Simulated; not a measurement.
# K + HF (KHF) radical: an exchange reaction of three atoms

Aim: map the energy of K + HF (the system K + FH), spin multiplicity 2 over two coordinates, and find its wells, ridges and stiffness.

Method: UKS PBE-D4/def2-TZVPD; program: unnamed code.

## Step 1: The part K radical alone

File input.yaml:

```yaml
crystal:
  periodic: [false, false, false]
  atoms:
    - { symbol: K, position_ang: [0.0, 0.0, 0.0] }
magnetization:
  spin_polarized: true
  initial_magnetization: 1
basis:
  gaussian: { orbitals: def2-TZVPD }
hamiltonian:
  xc: pbe
```

The run is started by

```
> dft run input.yaml --threads 1 --pin off --max-ram 2560MiB --backend cpu --events-out ev --progress --plain --runs-dir out
```

The program printed:

```text
Warning: RAYON_NUM_THREADS=1 ignored (pool sized by the plan → 1); use --threads N
Engine: dft, x86_64-unknown-linux-gnu
Functional definition: PBE
  parameter kappa = 0.804
  parameter beta = 0.06672455060314922
  exchange = pbe_x(kappa = kappa, mu = beta*pi^2/3)
  correlation = pbe_c(beta = beta)
286 factors; their error is unknown
mean field evaluation 1: about -16318.4258 eV, gradient 1.0e0 eV
mean field evaluation 2: about -16318.4291 eV, gradient 7.3e-1 eV
mean field evaluation 4: about -16318.4216 eV, gradient 2.2e-2 eV
mean field evaluation 8: about -16317.0406 eV, gradient 9.1e-1 eV
mean field -16318.42165042 eV, -599.6909346296 hartree, gradient 8.3e-5 eV, S^2 0.750070; 0 other end points of the search recorded, 0 dependent functions left out
reference -16318.42168882 eV, -599.6909360407 hartree; 10, 9 occupied and 26, 27 virtual orbitals, 286 factors
Total energy: -16318.42168882 eV, -599.6909360407 hartree
```

It took 0.85 s on 1 thread of Intel Xeon Platinum 8375C at 2.90GHz (Ice Lake), shared host; peak memory 0.13 GiB.

## Step 2: Reference: HF by itself

File input.yaml:

```yaml
crystal:
  periodic: [false, false, false]
  atoms:
    - { symbol: H, position_ang: [0.0, 0.0, 0.0] }
    - { symbol: F, position_ang: [0.91, 0.0, 0.0] }
basis:
  gaussian: { orbitals: def2-TZVPD }
hamiltonian:
  xc: pbe
  dispersion: d4
output:
  forces: true
relax:
  f_tol: 0.003
  max_steps: 120
```

The run is started by

```
> dft run input.yaml --threads 1 --pin off --max-ram 2560MiB --backend cpu --events-out ev --progress --plain --runs-dir out
```

The program printed, shortened:

```text
Warning: RAYON_NUM_THREADS=1 ignored (pool sized by the plan → 1); use --threads N
[...]
Functional definition: PBE
[...]
248 factors; their error is unknown
[...]
mean field -2731.87908367 eV, -100.3947045909 hartree, gradient 3.0e-6 eV, S^2 0.000000; 0 other end points of the search recorded, 0 dependent functions left out
[...]
reference -2731.87912166 eV, -100.3947059868 hartree; 5, 5 occupied and 44, 44 virtual orbitals, 248 factors
relax step   1: F+E_penalty+E_count = -2731.88097344 eV  Δ(F+E_penalty+E_count) = +0.000e0 eV  max|allowed force component| = 1.411e0 eV/Å  Δτ_max = 0.0000 Å  (22 SCF iters, accepted)
[...]
relax step   4: F+E_penalty+E_count = -2731.89705465 eV  Δ(F+E_penalty+E_count) = -2.204e-6 eV  max|allowed force component| = 7.318e-3 eV/Å  Δτ_max = 0.0002 Å  (25 SCF iters, accepted)
[...]
relax step   5: F+E_penalty+E_count = -2731.89705513 eV  Δ(F+E_penalty+E_count) = -4.848e-7 eV  max|allowed force component| = 3.860e-6 eV/Å  Δτ_max = 0.0001 Å  (25 SCF iters, accepted)
248 factors; their error is unknown
[...]
mean field -2731.89515577 eV, -100.3952952295 hartree, gradient 2.0e-5 eV, S^2 0.000000; 1 other end points of the search recorded, 0 dependent functions left out
[...]
reference -2731.89519383 eV, -100.3952966284 hartree; 5, 5 occupied and 44, 44 virtual orbitals, 248 factors
Total energy: -2731.89709320 eV, -100.3953664287 hartree
Atom 0 at    -0.011723    -0.000000     0.000000 Å, force     0.000004    -0.000000    -0.000000 eV/Å
Atom 1 at     0.921723     0.000000    -0.000000 Å, force    -0.000004    -0.000000     0.000000 eV/Å
Dipole moment:    -0.367481    -0.000000     0.000000 e Å
```

Wall time 2.5 s (1 thread of Intel Xeon Platinum 8375C at 2.90GHz (Ice Lake), shared host); peak memory 0.12 GiB.

Energy and force along the way:

```
step  energy from step 1 (eV)  largest force component (eV/Å)
   1                   0.0000                          1.4115
   2                  -0.0153                          0.2968
   3                  -0.0161                          0.0173
   4                  -0.0161                          0.0073
   5                  -0.0161                          0.0000
```

The bond:

```
 bond  before (Å)  after (Å)  change (Å)
H1–F2       0.910      0.933      +0.023
```

## Step 3: The grid

- distance K1–H2: 15 values from 1.872 to 3.472 Å
- distance H2–F3: 15 values from 0.728 to 2.328 Å

Nothing else is relaxed (the angle K1–H2–F3 is fixed at 160 degrees). Energies count from K far from the relaxed HF (each part in its own basis).

Below, 3 of the grid's runs; all are launched alike.

## Step 4: The run at distance K1–H2 = 2.292 Å, distance H2–F3 = 1.260 Å

File input.yaml:

```yaml
crystal:
  periodic: [false, false, false]
  atoms:
    - { symbol: K, position_ang: [-2.292, 0.0, 0.0] }
    - { symbol: H, position_ang: [0.0, 0.0, 0.0] }
    - { symbol: F, position_ang: [1.184013, 0.430945, 0.0] }
magnetization:
  spin_polarized: true
  initial_magnetization: 1
basis:
  gaussian: { orbitals: def2-TZVPD }
hamiltonian:
  xc: pbe
  dispersion: d4
output:
  forces: true
```

The run is started by

```
> dft run input.yaml --threads 1 --pin off --max-ram 2560MiB --backend cpu --events-out ev --progress --plain --runs-dir out
```

The program printed, shortened:

```text
Warning: RAYON_NUM_THREADS=1 ignored (pool sized by the plan → 1); use --threads N
[...]
Functional definition: PBE
[...]
578 factors; their error is unknown
[...]
mean field -19049.45034402 eV, -700.0543879616 hartree, gradient 5.9e-5 eV, S^2 0.751057; 0 other end points of the search recorded, 0 dependent functions left out
[...]
reference -19049.45039834 eV, -700.0543899579 hartree; 15, 14 occupied and 70, 71 virtual orbitals, 578 factors
Total energy: -19049.46760224 eV, -700.0550221894 hartree
Atom 0 at    -2.292000     0.000000     0.000000 Å, force    -0.528974     0.040568     0.000000 eV/Å
Atom 1 at     0.000000     0.000000     0.000000 Å, force     3.195303     0.851364    -0.000000 eV/Å
Atom 2 at     1.184013     0.430945     0.000000 Å, force    -2.666329    -0.891932     0.000000 eV/Å
Dipole moment:    -1.539703    -0.091273    -0.000000 e Å
```

It took 2.5 s on 1 thread of Intel Xeon Platinum 8375C at 2.90GHz (Ice Lake), shared host; peak memory 0.17 GiB.

On the map this point reads 20 kcal/mol.

## Step 5: Point distance K1–H2 = 3.472 Å, distance H2–F3 = 0.944 Å

File input.yaml:

```yaml
crystal:
  periodic: [false, false, false]
  atoms:
    - { symbol: K, position_ang: [-3.472, 0.0, 0.0] }
    - { symbol: H, position_ang: [0.0, 0.0, 0.0] }
    - { symbol: F, position_ang: [0.88707, 0.322867, 0.0] }
magnetization:
  spin_polarized: true
  initial_magnetization: 1
basis:
  gaussian: { orbitals: def2-TZVPD }
hamiltonian:
  xc: pbe
  dispersion: d4
output:
  forces: true
```

The run is started by

```
> dft run input.yaml --threads 1 --pin off --max-ram 2560MiB --backend cpu --events-out ev --progress --plain --runs-dir out
```

The program printed, shortened:

```text
Warning: RAYON_NUM_THREADS=1 ignored (pool sized by the plan → 1); use --threads N
[...]
Functional definition: PBE
[...]
578 factors; their error is unknown
[...]
mean field -19050.41311915 eV, -700.0897692951 hartree, gradient 2.6e-5 eV, S^2 0.750112; 0 other end points of the search recorded, 0 dependent functions left out
[...]
reference -19050.41318026 eV, -700.0897715409 hartree; 15, 14 occupied and 70, 71 virtual orbitals, 578 factors
Total energy: -19050.44817531 eV, -700.0910575850 hartree
Atom 0 at    -3.472000     0.000000     0.000000 Å, force     0.026611    -0.001322     0.000000 eV/Å
Atom 1 at     0.000000     0.000000     0.000000 Å, force    -0.119022    -0.027141    -0.000000 eV/Å
Atom 2 at     0.887070     0.322867     0.000000 Å, force     0.092412     0.028463     0.000000 eV/Å
Dipole moment:    -0.923298    -0.041786    -0.000000 e Å
```

Wall time 2.2 s (1 thread of Intel Xeon Platinum 8375C at 2.90GHz (Ice Lake), shared host); peak memory 0.17 GiB.

That is −3.0 kcal/mol from the zero.

## Step 6: The run at distance K1–H2 = 2.522 Å, distance H2–F3 = 1.501 Å

File input.yaml:

```yaml
crystal:
  periodic: [false, false, false]
  atoms:
    - { symbol: K, position_ang: [-2.522, 0.0, 0.0] }
    - { symbol: H, position_ang: [0.0, 0.0, 0.0] }
    - { symbol: F, position_ang: [1.410479, 0.513372, 0.0] }
magnetization:
  spin_polarized: true
  initial_magnetization: 1
basis:
  gaussian: { orbitals: def2-TZVPD }
hamiltonian:
  xc: pbe
  dispersion: d4
output:
  forces: true
```

The run is started by

```
> dft run input.yaml --threads 1 --pin off --max-ram 2560MiB --backend cpu --events-out ev --progress --plain --runs-dir out
```

The program printed, shortened:

```text
Warning: RAYON_NUM_THREADS=1 ignored (pool sized by the plan → 1); use --threads N
[...]
Functional definition: PBE
[...]
578 factors; their error is unknown
[...]
mean field -19048.85933995 eV, -700.0326689627 hartree, gradient 1.0e-5 eV, S^2 0.751926; 1 other end points of the search recorded, 0 dependent functions left out
[...]
reference -19048.85939023 eV, -700.0326708105 hartree; 15, 14 occupied and 70, 71 virtual orbitals, 578 factors
Total energy: -19048.87713711 eV, -700.0333229961 hartree
Atom 0 at    -2.522000     0.000000     0.000000 Å, force     0.136123     0.033369    -0.000000 eV/Å
Atom 1 at     0.000000     0.000000     0.000000 Å, force     2.096715     0.719651    -0.000000 eV/Å
Atom 2 at     1.410479     0.513372     0.000000 Å, force    -2.232838    -0.753020     0.000000 eV/Å
Dipole moment:    -2.304661    -0.198623     0.000000 e Å
```

It took 3.5 s on 1 thread of Intel Xeon Platinum 8375C at 2.90GHz (Ice Lake), shared host; peak memory 0.18 GiB.

On the map this point reads 33 kcal/mol.

## Step 7: The map

189 points were computed, and 36 have no value (skipped by design, atoms too close, or no result). Energies in kcal/mol, from K far from the relaxed HF (each part in its own basis):

| distance H2–F3 (Å) ↓, distance K1–H2 (Å) → | 1.872 | 1.924 | 1.999 | 2.088 | 2.186 | 2.292 | 2.404 | 2.522 | 2.645 | 2.773 | 2.905 | 3.041 | 3.181 | 3.325 | 3.472 |
| --- | --- | --- | --- | --- | --- | --- | --- | --- | --- | --- | --- | --- | --- | --- | --- |
| 2.328 | 67 | 65 | 63 | 61 | 60 | 59 | 60 | 61 | 62 | 63 | 65 | 67 | 70 | 72 | 74 |
| 2.181 | 64 | – | 60 | – | 57 | 56 | 57 | – | 59 | – | 62 | – | 67 | – | 71 |
| 2.037 | 61 | 59 | 56 | 54 | 53 | 53 | 53 | 54 | 55 | 57 | 58 | 60 | 63 | 65 | 67 |
| 1.897 | 57 | – | 52 | 50 | 49 | – | 49 | – | 51 | – | 54 | 56 | 58 | – | 62 |
| 1.761 | 53 | 51 | 48 | 46 | 45 | 44 | 44 | 45 | 46 | 47 | 49 | 51 | 52 | 54 | 56 |
| 1.629 | 48 | – | 43 | – | 40 | – | 39 | – | 40 | 41 | 42 | – | 46 | – | 49 |
| 1.501 | 43 | 41 | 38 | 36 | 34 | 33 | 33 | 33 | 34 | 34 | 35 | 36 | 38 | 39 | 41 |
| 1.378 | 38 | 35 | 33 | – | 28 | – | 26 | – | 26 | – | 27 | – | 29 | 30 | 31 |
| 1.260 | 32 | 29 | 26 | 23 | 21 | 20 | 19 | 18 | 18 | 18 | 18 | 18 | 19 | 20 | 21 |
| 1.148 | 25 | – | 19 | – | 14 | 12 | 11 | 10 | 9 | 9 | 8 | – | 9 | 9 | 10 |
| 1.042 | 19 | 17 | 14 | 11 | 8 | 6 | 4 | 3 | 2 | 1 | 1 | 0 | 0 | 1 | 1 |
| 0.944 | 17 | – | 12 | – | 6 | – | 2 | – | 0 | −1 | −2 | – | −3 | – | −3 |
| 0.855 | 23 | 21 | 18 | 15 | 13 | 11 | 9 | 7 | 6 | 5 | 4 | 3 | 3 | 3 | 3 |
| 0.780 | 42 | – | 36 | – | 31 | – | 27 | 26 | 25 | – | 22 | – | 21 | 21 | 21 |
| 0.728 | 66 | 64 | 61 | 58 | 56 | 54 | 52 | 50 | 49 | 48 | 47 | 46 | 46 | 45 | 45 |

The ⟨S²⟩ (ħ²) at each point:

| distance H2–F3 (Å) ↓, distance K1–H2 (Å) → | 1.872 | 1.924 | 1.999 | 2.088 | 2.186 | 2.292 | 2.404 | 2.522 | 2.645 | 2.773 | 2.905 | 3.041 | 3.181 | 3.325 | 3.472 |
| --- | --- | --- | --- | --- | --- | --- | --- | --- | --- | --- | --- | --- | --- | --- | --- |
| 2.328 | 0.757 | 0.757 | 0.757 | 0.757 | 0.757 | 0.757 | 0.758 | 0.758 | 0.759 | 0.760 | 0.761 | 0.763 | 0.766 | 0.770 | 0.776 |
| 2.181 | 0.756 | – | 0.756 | – | 0.756 | 0.756 | 0.756 | – | 0.757 | – | 0.758 | – | 0.760 | – | 0.763 |
| 2.037 | 0.755 | 0.755 | 0.755 | 0.755 | 0.755 | 0.755 | 0.755 | 0.755 | 0.755 | 0.755 | 0.756 | 0.756 | 0.757 | 0.758 | 0.759 |
| 1.897 | 0.754 | – | 0.754 | 0.754 | 0.754 | – | 0.754 | – | 0.754 | – | 0.754 | 0.755 | 0.755 | – | 0.757 |
| 1.761 | 0.753 | 0.753 | 0.753 | 0.753 | 0.753 | 0.753 | 0.753 | 0.753 | 0.753 | 0.753 | 0.753 | 0.754 | 0.754 | 0.755 | 0.756 |
| 1.629 | 0.753 | – | 0.753 | – | 0.752 | – | 0.752 | – | 0.752 | 0.753 | 0.753 | – | 0.753 | – | 0.754 |
| 1.501 | 0.752 | 0.752 | 0.752 | 0.752 | 0.752 | 0.752 | 0.752 | 0.752 | 0.752 | 0.752 | 0.752 | 0.752 | 0.752 | 0.753 | 0.753 |
| 1.378 | 0.751 | 0.751 | 0.751 | – | 0.751 | – | 0.751 | – | 0.751 | – | 0.751 | – | 0.752 | 0.752 | 0.752 |
| 1.260 | 0.751 | 0.751 | 0.751 | 0.751 | 0.751 | 0.751 | 0.751 | 0.751 | 0.751 | 0.751 | 0.751 | 0.751 | 0.751 | 0.751 | 0.751 |
| 1.148 | 0.751 | – | 0.751 | – | 0.751 | 0.751 | 0.751 | 0.751 | 0.751 | 0.751 | 0.750 | – | 0.750 | 0.750 | 0.750 |
| 1.042 | 0.750 | 0.750 | 0.750 | 0.750 | 0.750 | 0.750 | 0.750 | 0.750 | 0.750 | 0.750 | 0.750 | 0.750 | 0.750 | 0.750 | 0.750 |
| 0.944 | 0.750 | – | 0.750 | – | 0.750 | – | 0.750 | – | 0.750 | 0.750 | 0.750 | – | 0.750 | – | 0.750 |
| 0.855 | 0.750 | 0.750 | 0.750 | 0.750 | 0.750 | 0.750 | 0.750 | 0.750 | 0.750 | 0.750 | 0.750 | 0.750 | 0.750 | 0.750 | 0.750 |
| 0.780 | 0.750 | – | 0.750 | – | 0.750 | – | 0.750 | 0.750 | 0.750 | – | 0.750 | – | 0.750 | 0.750 | 0.750 |
| 0.728 | 0.750 | 0.750 | 0.750 | 0.750 | 0.750 | 0.750 | 0.750 | 0.750 | 0.750 | 0.750 | 0.750 | 0.750 | 0.750 | 0.750 | 0.750 |

On the same grid, dipole moment (D):

```
distance H2–F3 (Å) ↓, distance K1–H2 (Å) →  1.872  1.924  1.999  2.088  2.186  2.292  2.404  2.522  2.645  2.773  2.905  3.041  3.181  3.325  3.472
                                     2.328   13.2   13.4   13.7   14.0   14.4   14.8   15.3   15.8   16.3   16.9   17.5   18.1   18.7   19.2   19.8
                                     2.181   12.9      –   13.3      –   14.1   14.5   15.0      –   16.0      –   17.0      –   18.1      –   19.2
                                     2.037   12.5   12.7   13.0   13.3   13.7   14.1   14.5   15.0   15.5   16.0   16.5   16.9   17.4   17.8   18.2
                                     1.897   12.0      –   12.5   12.8   13.1      –   13.9      –   14.8      –   15.6   16.0   16.4      –   17.1
                                     1.761   11.3   11.5   11.8   12.1   12.4   12.8   13.2   13.5   13.9   14.2   14.6   14.9   15.2   15.5   15.7
                                     1.629   10.4      –   10.8      –   11.5      –   12.1      –   12.7   13.0   13.3      –   13.8      –   14.1
                                     1.501    9.1    9.3    9.6    9.9   10.2   10.5   10.8   11.1   11.4   11.6   11.8   12.0   12.2   12.3   12.4
                                     1.378    7.6    7.9    8.2      –    8.8      –    9.3      –    9.8      –   10.2      –   10.4   10.5   10.6
                                     1.260    5.9    6.2    6.5    6.8    7.1    7.4    7.7    7.9    8.1    8.3    8.4    8.5    8.6    8.7    8.7
                                     1.148    4.2      –    4.8      –    5.4    5.7    6.0    6.2    6.4    6.6    6.8      –    6.9    7.0    7.0
                                     1.042    2.7    2.9    3.2    3.6    3.9    4.2    4.5    4.7    4.9    5.1    5.3    5.4    5.5    5.5    5.5
                                     0.944    1.7      –    2.1      –    2.7      –    3.3      –    3.8    4.0    4.1      –    4.3      –    4.4
                                     0.855    1.0    1.2    1.4    1.6    1.9    2.2    2.4    2.7    2.9    3.1    3.3    3.5    3.6    3.7    3.7
                                     0.780    0.7      –    0.9      –    1.4      –    1.9    2.1    2.4      –    2.8      –    3.1    3.2    3.2
                                     0.728    0.5    0.6    0.7    0.9    1.1    1.4    1.6    1.8    2.1    2.3    2.5    2.6    2.8    2.9    3.0
```

## Step 8: Outcome

```
                                            quantity                                                                                                                                                  value
                                        lowest point                                                                                      distance K1–H2 = 3.472 Å, distance H2–F3 = 0.944 Å, −3.0 kcal/mol
highest computed point (blank points may lie higher)                                                                       distance K1–H2 = 3.472 Å, distance H2–F3 = 2.328 Å, 77 kcal/mol above the lowest
                                           ⟨S²⟩ (ħ²)  0.750 at distance K1–H2 = 1.872 Å, distance H2–F3 = 0.728 Å to 0.776 at distance K1–H2 = 3.472 Å, distance H2–F3 = 2.328 Å; 0.750 at the lowest point
                                   dipole moment (D)       0.5 at distance K1–H2 = 1.872 Å, distance H2–F3 = 0.728 Å to 19.8 at distance K1–H2 = 3.472 Å, distance H2–F3 = 2.328 Å; 4.4 at the lowest point
                             time for the whole task                                                                                                                        14 min on 1 thread, shared host
```

In words: The lowest computed point is at distance K1–H2 = 3.472 Å, distance H2–F3 = 0.944 Å, −3.0 kcal/mol from K far from the relaxed HF (each part in its own basis). The smooth surface has its minimum beside a grid point that was not computed. The highest computed point, distance K1–H2 = 3.472 Å, distance H2–F3 = 2.328 Å, lies 77 kcal/mol above the lowest.
